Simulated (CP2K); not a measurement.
**CH4ClGa (SMILES [CH3][GaH][Cl]) at PM6**

What is the vertical ionisation energy of CH4ClGa at PM6? 

Program for the calculation: CP2K 2026.2.

9 further runs of the same task are left out: 5 that didn't finish, 4 set aside as unsound or not needed. Runs told in other sessions of the task aren't counted.

### Step 1. The system as given

CH4ClGa has 7 atoms, charge 0, and is taken as a singlet. As SMILES, `[CH3][GaH][Cl]`. The coordinates come from a PBE0-D4/def2-TZVP relaxation.

Bond lengths: C1–Ga2 1.952 Å, Ga2–Cl3 2.160 Å, C1–H4 1.093 Å, C1–H5 1.089 Å, C1–H6 1.093 Å, Ga2–H7 1.560 Å. Angles: C1–Ga2–Cl3 116.2°, C1–Ga2–H7 130.1°, Cl3–Ga2–H7 113.7°, Ga2–C1–H4 110.2°, Ga2–C1–H5 110.9°, Ga2–C1–H6 109.9°, H4–C1–H5 109.3°, H4–C1–H6 107.4°, H5–C1–H6 109.1°.

### Step 2. The energy at PM6

The input, calc.inp:

```
&GLOBAL
 PROJECT calc
 RUN_TYPE ENERGY
 PRINT_LEVEL MEDIUM
&END

&FORCE_EVAL
 METHOD QUICKSTEP
 &DFT
  CHARGE 0
  MULTIPLICITY 1
  ! Quickstep
  &QS
   METHOD PM6
   EPS_DEFAULT 1.0E-10
   &SE
    &COULOMB
     CUTOFF [angstrom] 50
     RC_RANGE [angstrom] 0
    &END
    &EXCHANGE
     CUTOFF [angstrom] 50
     RC_RANGE [angstrom] 0
    &END
   &END
  &END
  &POISSON
   PERIODIC NONE
   POISSON_SOLVER ANALYTIC
  &END
  ! self-consistent field
  &SCF
   SCF_GUESS ATOMIC
   EPS_SCF 1.0E-07
   MAX_SCF 100
   ADDED_MOS 4
   &DIAGONALIZATION
    ALGORITHM STANDARD
   &END
   &MIXING
    METHOD DIRECT_P_MIXING
    ALPHA 0.4
   &END
  &END
  ! extra output
  &PRINT
   &MOMENTS
    PERIODIC F
    REFERENCE COM
    MAX_MOMENT 1
   &END
   &MO ON
    ENERGIES T
    OCCUPATION_NUMBERS T
    NDIGITS 6
    &EACH
     QS_SCF 0
    &END
    ADD_LAST NUMERIC
   &END
   &HIRSHFELD OFF
   &END
  &END
 &END
 ! atoms, cell and kinds
 &SUBSYS
  ! box in angstrom
  &CELL
   ABC [angstrom] 15.5 15.4 14.9
   PERIODIC NONE
  &END
  &COORD
   C     -0.730500     0.588300    -0.200700
   Ga     0.846300    -0.538100     0.035700
   Cl     0.865000    -1.794800     1.792800
   H     -0.435900     1.637200    -0.283800
   H     -1.418300     0.473600     0.636300
   H     -1.245900     0.318700    -1.126000
   H      2.119300    -0.684800    -0.854300
  &END
  &TOPOLOGY
   &CENTER_COORDINATES
   &END
  &END
 &END
&END
```

On the command line:

```
$ OMP_NUM_THREADS=1 cp2k.psmp -i calc.inp -o calc.out
```

Output (excerpt; [...] marks lines left out):

```text
CP2K| version string:                                       CP2K version 2026.2
[...]
 GLOBAL| Method name                                                        CP2K
[...]
 GLOBAL| Run type                                                         ENERGY
[...]
                             - Atoms:                                          7
[...]
                             - Spherical basis functions:                     21
[...]
 Number of electrons:                                                         18
[...]
     1 P_Mix/Diag. 0.40E+00    0.0     0.76688154       -14.4086359236 -1.44E+01
[...]
    17 DIIS/Diag.  0.62E-07    0.0     0.00000009       -18.0930826697 -5.90E-13
  *** SCF run converged in    17 steps ***
  Core-core repulsion energy [eV]:                            666.34267821496530
  Core Hamiltonian energy [eV]:                              -771.65957994847452
  Two-electron integral energy [eV]:                         -774.04183187945750
  Electronic energy [eV]:                                   -1158.68049588820327
  Total energy [eV]:                                         -492.33781767323796
  Atomic reference energy [eV]:                               490.82646018148608
  Heat of formation [kcal/mol]:                               -34.85273449101830
[...]
 SE_DIPOLE| Moment [Debye]          0.25481727      -1.61750491       2.08548701
 SE_DIPOLE| Derivative [a.u.]       0.00000000       0.00000000       0.00000000
 ENERGY| Total FORCE_EVAL ( QS ) energy [hartree]            -18.093082669686215
[...]
```

It took 1.1 s on 1 thread of Intel Xeon Platinum 8259CL at 2.50GHz (Skylake/Cascade Lake), shared host; peak memory 0.19 GiB.

### Step 3. The doublet cation at the same level

The input, mol.inp:

```
&global
    project mol
    run_type ENERGY
    print_level MEDIUM
&end
&force_eval
    method Quickstep
    &dft
        charge 1
        multiplicity 2
        unrestricted_kohn_sham T
        &qs
            method PM6
            eps_default 1.0E-10
            &se
                &coulomb
                    cutoff [angstrom] 50
                    rc_range [angstrom] 0
                &end
                &exchange
                    cutoff [angstrom] 50
                    rc_range [angstrom] 0
                &end
            &end
        &end
        &poisson
            periodic NONE
            poisson_solver ANALYTIC
        &end
        &scf
            scf_guess ATOMIC
            eps_scf 1.0E-07
            max_scf 100
            added_mos 4
            &diagonalization
                algorithm STANDARD
            &end
            &mixing
                method DIRECT_P_MIXING
                alpha 0.4
            &end
        &end
        &print
            &moments
                periodic F
                reference COM
                max_moment 1
            &end
            &mo ON
                energies T
                occupation_numbers T
                ndigits 6
                &each
                    qs_scf 0
                &end
                add_last NUMERIC
            &end
            &hirshfeld OFF
            &end
        &end
    &end
    &subsys
        &cell
            abc [angstrom] 15.5 15.4 14.9
            periodic NONE
        &end
        &coord
            C     -0.730500     0.588300    -0.200700
            Ga     0.846300    -0.538100     0.035700
            Cl     0.865000    -1.794800     1.792800
            H     -0.435900     1.637200    -0.283800
            H     -1.418300     0.473600     0.636300
            H     -1.245900     0.318700    -1.126000
            H      2.119300    -0.684800    -0.854300
        &end
        &topology
            &center_coordinates
            &end
        &end
    &end
&end
```

On the command line:

```
$ OMP_NUM_THREADS=1 cp2k.psmp -i mol.inp -o mol.out
```

Output (excerpt; [...] marks lines left out):

```text
CP2K| version string:                                       CP2K version 2026.2
[...]
 GLOBAL| Method name                                                        CP2K
[...]
 GLOBAL| Run type                                                         ENERGY
[...]
                             - Atoms:                                          7
[...]
                             - Spherical basis functions:                     21
[...]
 Number of electrons:                                                          9
[...]
     1 P_Mix/Diag. 0.40E+00    0.0     0.39283310       -14.8148963489 -1.48E+01
[...]
    56 DIIS/Diag.  0.76E-07    0.0     0.00000010       -17.7091048995 -4.26E-14
  *** SCF run converged in    56 steps ***
  Core-core repulsion energy [eV]:                            666.34267821496530
  Core Hamiltonian energy [eV]:                              -727.00168259016914
  Two-electron integral energy [eV]:                         -842.46049360361235
  Electronic energy [eV]:                                   -1148.23192939197520
  Total energy [eV]:                                         -481.88925117701001
  Atomic reference energy [eV]:                               490.82646018148608
  Heat of formation [kcal/mol]:                               206.09695206042289
[...]
 SE_DIPOLE| Moment [Debye]         -0.02752031       0.74145659      -0.99606295
 SE_DIPOLE| Derivative [a.u.]       0.00000000       0.00000000       0.00000000
 ENERGY| Total FORCE_EVAL ( QS ) energy [hartree]            -17.709104899525492
[...]
```

Wall time 1.4 s (1 thread of Intel Xeon Platinum 8259CL at 2.50GHz (Skylake/Cascade Lake), shared host); peak memory 0.19 GiB.

### Step 4. Outcome

At PM6:

| quantity | value |
| --- | --- |
| singlet CH4ClGa: total energy | -18.09308 Eh |
| singlet CH4ClGa: dipole moment | 2.65 D |
| singlet CH4ClGa: HOMO energy | -10.66 eV |
| singlet CH4ClGa: LUMO energy | -0.58 eV |
| singlet CH4ClGa: HOMO–LUMO gap | 10.08 eV |
| singlet CH4ClGa: heat of formation | -34.9 kcal/mol |
| doublet cation: total energy | -17.70910 Eh |
| doublet cation: HOMO energy (highest over α and β) | -17.05 eV |
| doublet cation: LUMO energy (lowest over α and β) | -10.20 eV |
| doublet cation: heat of formation | 206.1 kcal/mol |
| vertical ionisation energy (to the doublet cation) | 10.449 eV |

In words: Removing an electron at fixed nuclei costs 10.45 eV (241 kcal/mol).
